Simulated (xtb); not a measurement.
# One shape, several levels: triplet C4H12As+

Aim: a comparison of 3 runs (GFN2-xTB, GFN0-xTB, GFN1-xTB) of triplet C4H12As+. 

The results are computed with xtb 6.7.1.

2 further runs of the same task are left out: 2 set aside as unsound or not needed.

**1. Starting point**

C4H12As+: 17 atoms, total charge +1, spin state triplet. SMILES of the parent species: `CC[C@@H](C)[As@H3+]`. The shape comes from GFN2-xTB, which is rough for such elements, and wasn't checked as a minimum. This is one conformer, not always the lowest. That shape belongs to the parent species and isn't relaxed for this state.

Bond lengths: C1–C2 1.525 Å, C2–C3 1.526 Å, C3–C4 1.525 Å, C3–As5 2.009 Å, C1–H6 1.102 Å, C1–H7 1.087 Å, C1–H8 1.091 Å, C2–H9 1.091 Å, C2–H10 1.095 Å, C3–H11 1.098 Å, C4–H12 1.094 Å, C4–H13 1.094 Å, C4–H14 1.088 Å, As5–H15 1.466 Å, As5–H16 1.468 Å, As5–H17 1.467 Å. Some angles: C1–C2–C3 111.5°, C2–C3–C4 114.0°, C2–C3–As5 109.3°, C4–C3–As5 106.9°, C1–C2–H9 109.7°, C1–C2–H10 109.9°, C3–C2–H9 108.4°, C3–C2–H10 109.7°, C2–C1–H6 110.5°, C2–C1–H7 110.5°.

**2. Energy and forces at GFN2-xTB (run 1)**

Input file mol.xyz:

```xyz
17

C      1.17275000     0.20979000    -1.65256000
C      0.87576000    -0.69654000    -0.46227000
C     -0.51928000    -0.44120000     0.10224000
C     -0.79765000    -1.16367000     1.41572000
As    -0.74059000     1.52363000     0.45801000
H      1.29627000     1.25355000    -1.32233000
H      2.09472000    -0.09330000    -2.14118000
H      0.36742000     0.16106000    -2.38717000
H      0.93549000    -1.74076000    -0.77202000
H      1.62533000    -0.54171000     0.32016000
H     -1.28078000    -0.69166000    -0.64841000
H     -1.82155000    -0.98476000     1.75650000
H     -0.10284000    -0.83988000     2.19591000
H     -0.67218000    -2.23600000     1.28160000
H     -1.86712000     1.76426000     1.36459000
H     -0.97377000     2.42258000    -0.67896000
H      0.40804000     2.09460000     1.17017000
```

Started as:

```bash
$ xtb mol.xyz --grad --gfn 2 --chrg 1 -u 2 -P 1 > xtb.out 2> xtb.err
```

The program printed:

```text
* xtb version 6.7.1
[...]
          :  # basis functions                  38          :
[...]
          :  # electrons                        32          :
[...]
          :  Hamiltonian                  GFN2-xTB          :
[...]
          :  net charge                          1          :
          :  unpaired electrons                  2          :
[...]
   *** convergence criteria satisfied after 14 iterations ***
[...]
         ::                     SUMMARY                     ::
         :::::::::::::::::::::::::::::::::::::::::::::::::::::
         :: total energy             -16.344093580292 Eh    ::
         :: gradient norm              0.217450259112 Eh/a0 ::
         :: HOMO-LUMO gap              0.848920400913 eV    ::
         ::.................................................::
         :: SCC energy               -16.559980896196 Eh    ::
         :: -> isotropic ES            0.088809317281 Eh    ::
         :: -> anisotropic ES         -0.010367892337 Eh    ::
         :: -> anisotropic XC          0.010970957750 Eh    ::
         :: -> dispersion             -0.008997897431 Eh    ::
         :: repulsion energy           0.215887315905 Eh    ::
         :: add. restraining           0.000000000000 Eh    ::
         :: total charge               0.999999999992 e     ::
         :::::::::::::::::::::::::::::::::::::::::::::::::::::
[...]
        17        1.0000           -0.3415525              -9.2941 (HOMO)
        18                         -0.3103553              -8.4452 (LUMO)
[...]
     #   Z          covCN         q      C6AA      α(0)
     1   6 C        3.755    -0.122    22.903     6.824
     2   6 C        3.860    -0.062    21.648     6.617
     3   6 C        3.791    -0.057    21.612     6.621
     4   6 C        3.833    -0.116    22.683     6.776
     5  33 As       3.986    -0.017   214.678    26.849
     6   1 H        0.923     0.117     1.642     2.004
     7   1 H        0.925     0.095     1.834     2.118
     8   1 H        0.924     0.093     1.851     2.127
     9   1 H        0.924     0.152     1.376     1.834
    10   1 H        0.924     0.116     1.650     2.009
    11   1 H        0.924     0.125     1.570     1.959
    12   1 H        0.924     0.093     1.849     2.126
    13   1 H        0.924     0.097     1.809     2.104
    14   1 H        0.925     0.124     1.583     1.968
[...]
          | TOTAL ENERGY              -16.344093580292 Eh   |
          | GRADIENT NORM               0.217450259112 Eh/α |
          | HOMO-LUMO GAP               0.848920400913 eV   |
           -------------------------------------------------
[...]
```

Standard error:

```text
normal termination of xtb
```

Wall time 0.038 s (1 thread of Intel Xeon Platinum 8488C (Sapphire Rapids), shared host).

**3. Energy and gradient at GFN0-xTB (run 2)**

Input file detailed.inp:

```
$chrg 1
$spin 2
$end
```

mol.xyz: that of step 2 with these lines changed.

```diff
@@ -1,3 +1,3 @@
 17
-
+start
 C      1.17275000     0.20979000    -1.65256000
```

Started as:

```bash
$ xtb mol.xyz --grad -I detailed.inp --gfn 0 --parallel 1 > mol.out 2> xtb.err
```

The program printed:

```text
* xtb version 6.7.1
[...]
          :  # basis functions                  50          :
[...]
          :  # electrons                        32          :
[...]
 Zeroth order Hamiltonian       ...        0 min,  0.000 sec (  8.902%)
[...]
         ::                     SUMMARY                     ::
         :::::::::::::::::::::::::::::::::::::::::::::::::::::
         :: total energy             -15.661219790011 Eh    ::
         :: gradient norm              0.193500887827 Eh/a0 ::
         :: HOMO-LUMO gap              0.840439086882 eV    ::
         ::.................................................::
         :: H0 energy                -17.209356024619 Eh    ::
         :: repulsion energy           0.235769485402 Eh    ::
         :: electrostat energy         1.316870256048 Eh    ::
         :: -> Gsolv                   0.000000000000 Eh    ::
         ::    -> Gsasa                0.000000000000 Eh    ::
         ::    -> Gshift               0.000000000000 Eh    ::
         :: dispersion energy         -0.004503506843 Eh    ::
         :: short-range corr.          0.000000000000 Eh    ::
         :: add. restraining           0.000000000000 Eh    ::
         :: total charge               1.000000000000 e     ::
         :::::::::::::::::::::::::::::::::::::::::::::::::::::
[...]
        17        1.0000           -0.2231260              -6.0716 (HOMO)
        18                         -0.1922404              -5.2311 (LUMO)
[...]
     #   Z          covCN         q      C6AA      α(0)
     1   6 C        3.755    -0.391    32.452     8.220
     2   6 C        3.860    -0.134    25.785     7.311
     3   6 C        3.791     0.010    22.866     6.893
     4   6 C        3.833    -0.410    32.915     8.263
     5  33 As       3.986    -0.072   238.917    28.083
     6   1 H        0.923     0.184     1.183     1.701
     7   1 H        0.925     0.216     1.021     1.580
     8   1 H        0.924     0.198     1.110     1.648
     9   1 H        0.924     0.154     1.368     1.829
    10   1 H        0.924     0.147     1.410     1.857
    11   1 H        0.924     0.124     1.581     1.966
    12   1 H        0.924     0.203     1.086     1.629
    13   1 H        0.924     0.195     1.122     1.657
    14   1 H        0.925     0.205     1.074     1.620
[...]
          | TOTAL ENERGY              -15.661219790011 Eh   |
          | GRADIENT NORM               0.193500887827 Eh/α |
          | HOMO-LUMO GAP               0.840439086882 eV   |
           -------------------------------------------------
[...]
```

Standard error:

```text
normal termination of xtb
```

It took 0.034 s on 1 thread of Intel Xeon Platinum 8488C (Sapphire Rapids), shared host.

**4. Energy and forces at GFN1-xTB (run 3)**

Input file struc.xyz:

```xyz
17

C      1.17275     0.20979    -1.65256
C      0.87576    -0.69654    -0.46227
C     -0.51928    -0.44120     0.10224
C     -0.79765    -1.16367     1.41572
As    -0.74059     1.52363     0.45801
H      1.29627     1.25355    -1.32233
H      2.09472    -0.09330    -2.14118
H      0.36742     0.16106    -2.38717
H      0.93549    -1.74076    -0.77202
H      1.62533    -0.54171     0.32016
H     -1.28078    -0.69166    -0.64841
H     -1.82155    -0.98476     1.75650
H     -0.10284    -0.83988     2.19591
H     -0.67218    -2.23600     1.28160
H     -1.86712     1.76426     1.36459
H     -0.97377     2.42258    -0.67896
H      0.40804     2.09460     1.17017
```

Started as:

```bash
$ xtb struc.xyz --json --gfn 1 --grad --chrg 1 --uhf 2 | tee struc.out
```

The program printed:

```text
* xtb version 6.7.1
[...]
          :  # basis functions                  50          :
[...]
          :  # electrons                        32          :
[...]
          :  Hamiltonian                  GFN1-xTB          :
[...]
          :  net charge                          1          :
          :  unpaired electrons                  2          :
[...]
   *** convergence criteria satisfied after 13 iterations ***
[...]
         ::                     SUMMARY                     ::
         :::::::::::::::::::::::::::::::::::::::::::::::::::::
         :: total energy             -16.588957645564 Eh    ::
         :: gradient norm              0.173288229335 Eh/a0 ::
         :: HOMO-LUMO gap              0.710656647038 eV    ::
         ::.................................................::
         :: SCC energy               -16.791447337593 Eh    ::
         :: -> electrostatic           0.100760638479 Eh    ::
         :: repulsion energy           0.209314016103 Eh    ::
         :: dispersion energy         -0.006824324074 Eh    ::
         :: halogen bond corr.         0.000000000000 Eh    ::
         :: add. restraining           0.000000000000 Eh    ::
         :: total charge               0.999999999415 e     ::
         :::::::::::::::::::::::::::::::::::::::::::::::::::::
[...]
        17        1.0000           -0.4015546             -10.9269 (HOMO)
        18        0.0000           -0.3754385             -10.2162 (LUMO)
[...]
     #   Z sym  total        # sym  WBO       # sym  WBO       # sym  WBO
 ---------------------------------------------------------------------------
     1   6 C    3.982 --     2 C    1.031     8 H    0.971     7 H    0.963
                             6 H    0.915
     2   6 C    3.971 --     3 C    1.055     1 C    1.031    10 H    0.932
                             9 H    0.845
     3   6 C    3.786 --     4 C    1.066     2 C    1.055    11 H    0.903
                             5 As   0.547
     4   6 C    3.983 --     3 C    1.066    12 H    0.965    13 H    0.943
                            14 H    0.887
     5  33 As   3.497 --    15 H    0.881    16 H    0.873    17 H    0.861
                             3 C    0.547
     6   1 H    1.017 --     1 C    0.915
     7   1 H    0.989 --     1 C    0.963
     8   1 H    0.998 --     1 C    0.971
[...]
          | TOTAL ENERGY              -16.588957645564 Eh   |
          | GRADIENT NORM               0.173288229335 Eh/α |
          | HOMO-LUMO GAP               0.710656647038 eV   |
           -------------------------------------------------
[...]
```

Standard error:

```text
normal termination of xtb
```

Wall time 0.046 s (1 thread of Intel Xeon Platinum 8488C (Sapphire Rapids), shared host).

**5. All runs side by side**

```tsv
run	level	energy (Eh)	HOMO energy (eV)	LUMO energy (eV)	dispersion energy (kJ/mol)	wall time
1	GFN2-xTB	-16.344094	-9.29	-8.45	-23.62	0.038 s
2	GFN0-xTB	-15.661220	-6.07	-5.23	-11.82	0.034 s
3	GFN1-xTB	-16.588958	-10.93	-10.22	-17.92	0.046 s
```

**6. Summary of results**

| quantity | value |
| --- | --- |
| run 3: total energy | -16.58896 Eh |
| run 3: HOMO energy (partly filled) | -10.93 eV |
| run 3: LUMO energy | -10.22 eV |
| run 3: dispersion energy | -17.92 kJ/mol |
| run 3: largest force on an atom | 6.594 eV/Å |

In words: Force-field and semi-empirical energies have zeros of their own, so their totals don't compare. All runs together took 0.12 s, the longest 0.046 s.
